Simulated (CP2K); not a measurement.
# CH5BFN (SMILES CB(N)F) at BLYP-D3(BJ)/DZVP-MOLOPT-SR-GTH (core potential)

Aim: the vertical singlet–triplet gap of CH5BFN at BLYP-D3(BJ)/DZVP-MOLOPT-SR-GTH (core potential), from 2 runs. 

The results are computed with CP2K 2026.2.

1 further run of the same task is left out (set aside as unsound or not needed). Runs told in other sessions of the task aren't counted.

### Step 1. Starting point

The species is CH5BFN (9 atoms), meant as a singlet with charge 0. SMILES: `CB(N)F`. The shape is that of a PBE0-D4/def2-TZVP optimisation.

Bond lengths: C1–B2 1.566 Å, B2–N3 1.396 Å, B2–F4 1.347 Å, C1–H5 1.094 Å, C1–H6 1.091 Å, C1–H7 1.094 Å, N3–H8 1.006 Å, N3–H9 1.003 Å. Some angles: C1–B2–N3 124.5°, C1–B2–F4 118.6°, N3–B2–F4 116.9°, B2–C1–H5 110.2°, B2–C1–H6 113.8°, B2–C1–H7 110.2°, B2–N3–H8 122.4°, B2–N3–H9 123.0°, H5–C1–H6 108.1°, H5–C1–H7 106.2°.

### Step 2. A single-point energy at BLYP-D3(BJ)/DZVP-MOLOPT-SR-GTH (core potential)

calc.inp reads:

```
&FORCE_EVAL
  METHOD Quickstep
  &DFT
    BASIS_SET_FILE_NAME BASIS_MOLOPT
    POTENTIAL_FILE_NAME GTH_POTENTIALS
    &QS
      METHOD GPW
      EPS_DEFAULT 1.0E-10
    &END QS
    &MGRID
      CUTOFF 400
      REL_CUTOFF 50
      NGRIDS 4
    &END MGRID
    &POISSON
      PERIODIC NONE
      POISSON_SOLVER MULTIPOLE
    &END POISSON
    &SCF
      SCF_GUESS ATOMIC
      EPS_SCF 1.0E-06
      MAX_SCF 80
      ADDED_MOS 10
      &DIAGONALIZATION
        ALGORITHM STANDARD
      &END DIAGONALIZATION
      &MIXING
        METHOD PULAY_MIXING
        ALPHA 0.3
        NBUFFER 8
      &END MIXING
    &END SCF
    &XC
      &XC_FUNCTIONAL BLYP
      &END XC_FUNCTIONAL
      &VDW_POTENTIAL
        POTENTIAL_TYPE PAIR_POTENTIAL
        &PAIR_POTENTIAL
          TYPE DFTD3(BJ)
          PARAMETER_FILE_NAME dftd3.dat
          REFERENCE_FUNCTIONAL BLYP
          R_CUTOFF 15
        &END PAIR_POTENTIAL
      &END VDW_POTENTIAL
    &END XC
    &PRINT
      &MOMENTS
        PERIODIC F
        REFERENCE COM
        MAX_MOMENT 1
      &END MOMENTS
      &MO ON
        ENERGIES T
        OCCUPATION_NUMBERS T
        NDIGITS 6
        &EACH
          QS_SCF 0
        &END EACH
        ADD_LAST NUMERIC
      &END MO
      &HIRSHFELD OFF
      &END HIRSHFELD
    &END PRINT
  &END DFT
  &SUBSYS
    &CELL
      ABC 9.3 10.5 10.1
      PERIODIC NONE
    &END CELL
    &COORD
      C      4.507450     6.339150     4.265550
      B      5.034050     4.892150     4.553150
      N      5.482050     4.446350     5.798350
      F      5.064350     4.003550     3.540750
      H      5.112450     6.812850     3.486450
      H      4.511850     6.990750     5.141150
      H      3.485450     6.298750     3.876550
      H      5.814550     3.509250     5.948250
      H      5.498950     5.030950     6.613550
    &END COORD
    &KIND C
      BASIS_SET DZVP-MOLOPT-SR-GTH-q4
      POTENTIAL GTH-BLYP-q4
    &END KIND
    &KIND B
      BASIS_SET DZVP-MOLOPT-SR-GTH-q3
      POTENTIAL GTH-BLYP-q3
    &END KIND
    &KIND N
      BASIS_SET DZVP-MOLOPT-SR-GTH-q5
      POTENTIAL GTH-BLYP-q5
    &END KIND
    &KIND F
      BASIS_SET DZVP-MOLOPT-SR-GTH-q7
      POTENTIAL GTH-BLYP-q7
    &END KIND
    &KIND H
      BASIS_SET DZVP-MOLOPT-SR-GTH-q1
      POTENTIAL GTH-BLYP-q1
    &END KIND
  &END SUBSYS
&END FORCE_EVAL

&GLOBAL
  PROJECT calc
  RUN_TYPE ENERGY
  PRINT_LEVEL MEDIUM
&END GLOBAL
```

The run is started by

```bash
OMP_NUM_THREADS=1 cp2k.psmp -i calc.inp > calc.out 2>&1
```

Output:

```text
CP2K| version string:                                       CP2K version 2026.2
[...]
 GLOBAL| Method name                                                        CP2K
[...]
 GLOBAL| Run type                                                         ENERGY
[...]
 DFT| Spin restricted Kohn-Sham (RKS) calculation                            RKS
 DFT| Multiplicity                                                             1
[...]
 DFT| Charge                                                                   0
[...]
 FUNCTIONAL| BECKE88:
 FUNCTIONAL| LYP:
[...]
 QS| Method:                                                                 GPW
[...]
 QS| Density cutoff [a.u.]:                                                200.0
[...]
 QS| Relative density cutoff [a.u.]:                                        25.0
[...]
                             - Atoms:                                          9
[...]
                             - Spherical basis functions:                     77
[...]
 Number of electrons:                                                         24
[...]
     1 NoMix/Diag. 0.30E+00    1.6     1.35389231       -44.9278766781 -4.49E+01
[...]
    26 Pulay/Diag. 0.30E+00    2.1     0.00000055       -45.7360018137  1.52E-06
  *** SCF run converged in    26 steps ***
[...]
  Overlap energy of the core charge distribution:               0.00000322382847
  Self energy of the core charge distribution:               -115.96169529710117
  Core Hamiltonian energy:                                     34.51893610245657
  Hartree energy:                                              47.54342155313026
  Exchange-correlation energy:                                -11.82707049723395
  Dispersion energy:                                           -0.00959689879252
  Total energy:                                               -45.73600181371234
[...]
                     Mulliken Population Analysis
 #  Atom  Element  Kind  Atomic population                           Net charge
       1     C        1          4.328777                             -0.328777
       2     B        2          2.686230                              0.313770
       3     N        3          5.094515                             -0.094515
       4     F        4          7.261718                             -0.261718
       5     H        5          0.938445                              0.061555
       6     H        5          0.947682                              0.052318
       7     H        5          0.938201                              0.061799
       8     H        5          0.898869                              0.101131
       9     H        5          0.905563                              0.094437
 # Total charge                             24.000000                  0.000000
[...]
  Dipole moment [Debye]
    X=  0.3510778E+00 Y=  0.4574472E+00 Z=  0.2027321E+01  Total=      2.1077340
 ENERGY| Total FORCE_EVAL ( QS ) energy [hartree]            -45.736001813712342
[...]
```

Run time: 54 s. Hardware: 1 thread of Intel Xeon Platinum 8175M at 2.50GHz (Skylake/Cascade Lake), shared host; peak memory 1.4 GiB.

### Step 3. The triplet, same level

molecule.xyz reads:

```xyz
9

C     -0.428400     0.964700    -0.539000
B      0.098200    -0.482300    -0.251400
N      0.546200    -0.928100     0.993800
F      0.128500    -1.370900    -1.263800
H      0.176600     1.438400    -1.318100
H     -0.424000     1.616300     0.336600
H     -1.450400     0.924300    -0.928000
H      0.878700    -1.865200     1.143700
H      0.563100    -0.343500     1.809000
```

mol.inp reads:

```
&FORCE_EVAL
   METHOD Quickstep
   &DFT
      BASIS_SET_FILE_NAME BASIS_MOLOPT
      POTENTIAL_FILE_NAME GTH_POTENTIALS
      MULTIPLICITY 3
      UKS T
      &QS
         METHOD GPW
         EPS_DEFAULT 1.0E-10
      &END QS
      &MGRID
         CUTOFF 400
         REL_CUTOFF 50
         NGRIDS 4
      &END MGRID
      &POISSON
         PERIODIC NONE
         POISSON_SOLVER MULTIPOLE
      &END POISSON
      &SCF
         SCF_GUESS ATOMIC
         EPS_SCF 1.0E-06
         MAX_SCF 30
         &OT
            MINIMIZER DIIS
            PRECONDITIONER FULL_SINGLE_INVERSE
         &END OT
         &OUTER_SCF
            EPS_SCF 1.0E-06
            MAX_SCF 8
         &END OUTER_SCF
      &END SCF
      &XC
         &XC_FUNCTIONAL BLYP
         &END XC_FUNCTIONAL
         &VDW_POTENTIAL
            POTENTIAL_TYPE PAIR_POTENTIAL
            &PAIR_POTENTIAL
               TYPE DFTD3(BJ)
               PARAMETER_FILE_NAME dftd3.dat
               REFERENCE_FUNCTIONAL BLYP
               R_CUTOFF 15
            &END PAIR_POTENTIAL
         &END VDW_POTENTIAL
      &END XC
      &PRINT
         &MOMENTS
            PERIODIC F
            REFERENCE COM
            MAX_MOMENT 1
         &END MOMENTS
         &MO_CUBES
            NLUMO 5
            NHOMO -1
            WRITE_CUBE F
         &END MO_CUBES
         &HIRSHFELD OFF
         &END HIRSHFELD
      &END PRINT
   &END DFT
   &SUBSYS
      &CELL
         ABC 9.3 10.5 10.1
         PERIODIC NONE
      &END CELL
      &TOPOLOGY
         COORD_FILE_NAME molecule.xyz
         COORD_FILE_FORMAT XYZ
         &CENTER_COORDINATES
         &END CENTER_COORDINATES
      &END TOPOLOGY
      &KIND C
         BASIS_SET DZVP-MOLOPT-SR-GTH-q4
         POTENTIAL GTH-BLYP-q4
      &END KIND
      &KIND B
         BASIS_SET DZVP-MOLOPT-SR-GTH-q3
         POTENTIAL GTH-BLYP-q3
      &END KIND
      &KIND N
         BASIS_SET DZVP-MOLOPT-SR-GTH-q5
         POTENTIAL GTH-BLYP-q5
      &END KIND
      &KIND F
         BASIS_SET DZVP-MOLOPT-SR-GTH-q7
         POTENTIAL GTH-BLYP-q7
      &END KIND
      &KIND H
         BASIS_SET DZVP-MOLOPT-SR-GTH-q1
         POTENTIAL GTH-BLYP-q1
      &END KIND
   &END SUBSYS
&END FORCE_EVAL

&GLOBAL
   PROJECT mol
   RUN_TYPE ENERGY
   PRINT_LEVEL MEDIUM
&END GLOBAL
```

The run is started by

```bash
OMP_NUM_THREADS=1 cp2k.psmp -i mol.inp > mol.out 2>&1
```

Output:

```text
CP2K| version string:                                       CP2K version 2026.2
[...]
 GLOBAL| Method name                                                        CP2K
[...]
 GLOBAL| Run type                                                         ENERGY
[...]
 DFT| Spin unrestricted (spin-polarized) Kohn-Sham calculation               UKS
 DFT| Multiplicity                                                             3
[...]
 DFT| Charge                                                                   0
[...]
 FUNCTIONAL| BECKE88:
 FUNCTIONAL| LYP:
[...]
 QS| Method:                                                                 GPW
[...]
 QS| Density cutoff [a.u.]:                                                200.0
[...]
 QS| Relative density cutoff [a.u.]:                                        25.0
[...]
                             - Atoms:                                          9
[...]
                             - Spherical basis functions:                     77
[...]
 Number of electrons:                                                         13
[...]
     1 OT DIIS     0.80E-01    3.0     0.08645873       -42.7161536793 -4.27E+01
[...]
    24 OT DIIS     0.80E-01    3.3     0.00000079       -45.4735586369 -3.20E-10
  *** SCF run converged in    24 steps ***
[...]
  Overlap energy of the core charge distribution:               0.00000322382847
  Self energy of the core charge distribution:               -115.96169529710117
  Core Hamiltonian energy:                                     34.78136970457867
  Hartree energy:                                              47.53968539930103
  Exchange-correlation energy:                                -11.82332476872848
  Dispersion energy:                                           -0.00959689879252
  Total energy:                                               -45.47355863691400
[...]
                     Mulliken Population Analysis
 #  Atom  Element  Kind  Atomic population (alpha,beta) Net charge  Spin moment
       1     C        1         2.211748     2.099689    -0.311437     0.112059
       2     B        2         1.962863     1.032889     0.004248     0.929974
       3     N        3         2.802997     2.061811     0.135192     0.741187
       4     F        4         3.682577     3.547342    -0.229919     0.135235
       5     H        5         0.492221     0.455592     0.052187     0.036630
       6     H        5         0.479612     0.475755     0.044633     0.003856
       7     H        5         0.501680     0.441750     0.056571     0.059930
       8     H        5         0.433514     0.440475     0.126010    -0.006961
       9     H        5         0.432788     0.444698     0.122515    -0.011910
 # Total charge and spin       13.000000    11.000000    -0.000000     2.000000
[...]
  Dipole moment [Debye]
    X=  0.1109899E+01 Y= -0.6669361E+00 Z=  0.4138865E+01  Total=      4.3366905
[...]
 HOMO - LUMO gap [eV] :    0.101028
 ENERGY| Total FORCE_EVAL ( QS ) energy [hartree]            -45.473558636913999
[...]
```

It took 3.1 min on 1 thread of Intel Xeon Platinum 8175M at 2.50GHz (Skylake/Cascade Lake), shared host; peak memory 1.1 GiB.

### Step 4. Summary of results

At BLYP-D3(BJ)/DZVP-MOLOPT-SR-GTH (core potential):

```
                                        quantity          value
                           singlet: total energy   -45.73600 Eh
                          singlet: dipole moment         2.11 D
                            singlet: HOMO energy       -6.66 eV
                            singlet: LUMO energy        0.76 eV
                          singlet: HOMO–LUMO gap        7.42 eV
                      singlet: dispersion energy  -25.20 kJ/mol
                           triplet: total energy   -45.47356 Eh
                          triplet: dipole moment         4.34 D
     triplet: HOMO energy (highest over α and β)        0.10 eV
                      triplet: dispersion energy  -25.20 kJ/mol
                                   triplet: ⟨S²⟩          2.006
vertical energy of the triplet above the singlet       7.141 eV
```

In words: At this shape the triplet lies 7.14 eV (689 kJ/mol) above the singlet.
